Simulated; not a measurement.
**C2H7AlOS: vertical energies of changing the electron count in Python**

What does it cost to change the electron count of C2H7AlOS? A script is to give vertical energies of changing the electron count; the system is C2H7AlOS. SMILES: C[C](O)([AlH2])S.

Program: an electronic-structure code through its Python package. Level of theory: B3LYP/def2-SVPD. These are calculated values, not measurements.

## (1) The structure

Bond lengths: C1–C2 1.485 Å, C2–O3 1.382 Å, C2–Al4 2.042 Å, C2–S5 1.824 Å, C1–H6 1.064 Å, C1–H7 1.137 Å, C1–H8 1.157 Å, O3–H9 1.029 Å, Al4–H10 1.535 Å, Al4–H11 1.611 Å, S5–H12 1.432 Å. Angles (14 of 17 angles, heavy atoms first): C1–C2–O3 108.2°, C1–C2–Al4 111.0°, C1–C2–S5 111.9°, O3–C2–Al4 107.8°, O3–C2–S5 111.2°, Al4–C2–S5 106.7°, C2–C1–H6 115.6°, C2–C1–H7 109.7°, C2–C1–H8 108.7°, C2–O3–H9 110.2°, C2–Al4–H10 120.2°, C2–Al4–H11 116.0°, C2–S5–H12 94.5°, H6–C1–H7 108.6°.

No structure file is read: the coordinates are typed or built in the script.

## (2) The code

Input file ip_c2h7alos.py:

```python
import dft as az


def single_point(molecule, charge=0, unpaired=0):
    calc = (
        molecule.calculation()
        .basis(gaussian="def2-SVPD")
        .functional("B3LYP")
    )
    if charge:
        calc = calc.charge(charge)
    if unpaired:
        calc = calc.spin("collinear", total=unpaired)
    report = calc.run(threads=1, pin="off").report
    if report["published_state_doubts"]:
        print("  doubts:", report["published_state_doubts"])
    return report["free_energy_ev"]


def main() -> None:
    system = (
        az.Crystal.molecule()
        .atom("C", (-1.394, -0.1448, 0.085))
        .atom("C", (0.0574, 0.1178, 0.2597))
        .atom("O", (0.468, -0.4897, 1.4309))
        .atom("Al", (1.1374, -0.6899, -1.274))
        .atom("S", (0.4292, 1.9031, 0.2787))
        .atom("H", (-1.6753, -1.1706, 0.0588))
        .atom("H", (-1.9784, 0.3702, 0.9128))
        .atom("H", (-1.7501, 0.3719, -0.8865))
        .atom("H", (0.0701, 0.0003, 2.243))
        .atom("H", (1.9837, 0.2141, -2.1808))
        .atom("H", (0.9254, -2.266, -1.5336))
        .atom("H", (1.8035, 1.7285, 0.64))
    )

    parent = single_point(system, 0, 0)
    cation = single_point(system, 1, 1)
    print(f"E(N)   = {parent:.5f} eV")
    print(f"E(N-1) = {cation:.5f} eV  (1 unpaired)")
    print(f"vertical ionisation energy {cation - parent:.3f} eV")
    anion = single_point(system, -1, 1)
    print(f"E(N+1) = {anion:.5f} eV  (1 unpaired)")
    print(f"vertical electron affinity {parent - anion:.3f} eV" + ("" if anion < parent else " (unbound in this basis)"))
    print(f"fundamental gap IP - EA = {cation + anion - 2 * parent:.3f} eV")


if __name__ == "__main__":
    main()
```

## (3) What the engine is handed

The package turns the script's settings into the engine's input (first run):

```yaml
crystal:
  periodic: [false, false, false]
  atoms:
    - { symbol: C, position_ang: [-1.394, -0.1448, 0.085] }
    - { symbol: C, position_ang: [0.0574, 0.1178, 0.2597] }
    - { symbol: O, position_ang: [0.468, -0.4897, 1.4309] }
    - { symbol: Al, position_ang: [1.1374, -0.6899, -1.274] }
    - { symbol: S, position_ang: [0.4292, 1.9031, 0.2787] }
    - { symbol: H, position_ang: [-1.6753, -1.1706, 0.0588] }
    - { symbol: H, position_ang: [-1.9784, 0.3702, 0.9128] }
    - { symbol: H, position_ang: [-1.7501, 0.3719, -0.8865] }
    - { symbol: H, position_ang: [0.0701, 0.0003, 2.243] }
    - { symbol: H, position_ang: [1.9837, 0.2141, -2.1808] }
    - { symbol: H, position_ang: [0.9254, -2.266, -1.5336] }
    - { symbol: H, position_ang: [1.8035, 1.7285, 0.64] }
basis:
  gaussian:
    orbitals: def2-SVPD
hamiltonian:
  xc: b3lyp
```

## (4) Running it

Run with:

```sh
$ python ip_c2h7alos.py
```

The program printed:

```text
E(N)   = -21659.36047 eV
E(N-1) = -21650.86313 eV  (1 unpaired)
vertical ionisation energy 8.497 eV
E(N+1) = -21659.50160 eV  (1 unpaired)
vertical electron affinity 0.141 eV
fundamental gap IP - EA = 8.356 eV
```

Run time: 77 s. Hardware: 1 thread of Arm Neoverse V1, shared host; peak memory 0.69 GiB.

## (5) What changed from run to run

The engine's inputs for the other runs:

Run 2, against run 1:

```diff
@@ -20,0 +21,4 @@
+magnetization:
+  spin_polarized: true
+  initial_magnetization: 1.0
+total_charge: 1.0
```

Run 3, against run 1:

```diff
@@ -20,0 +21,4 @@
+magnetization:
+  spin_polarized: true
+  initial_magnetization: 1.0
+total_charge: -1.0
```

Lines on the test bed's own set-up are left out of the output.

## (6) Run by run

One row for each of the 3 runs:

```tsv
run	system	unpaired or total moment	energy (eV)	<S²>	SCF cycles	CPU time (s)
1	C2H7AlOS	not set	-21659.3605	0.00	18	11
2	C2H7AlOS, charge +1	1	-21650.8631	0.76	30	28
3	C2H7AlOS, charge -1	1	-21659.5016	0.75	38	37
```

Totals carry meaning only in balanced differences at one level of theory.

## (7) Outcome

| quantity | value |
| --- | --- |
| vertical ionisation energy | 8.497 eV |
| vertical electron affinity | 0.141 eV |
| runs compared | 3 |

**Reading.** The ionisation energy is a difference of two total energies at the neutral geometry. The anion lies below the neutral molecule at this geometry. At this unrelaxed geometry removing an electron costs 8.50 eV and adding one releases 0.14 eV. What to keep in mind:
- The geometry is a force-field or estimated start, not a minimum of this method, and the basis set is short of its limit. All parts are taken at fixed geometry, without zero-point energy. At an unrelaxed start these energies can be a whole eV from those at the minimum, and a small affinity can change sign.
- b3lyp holds the VWN-RPA fit, as in Gaussian; the form of ORCA and Turbomole is b3lyp5.
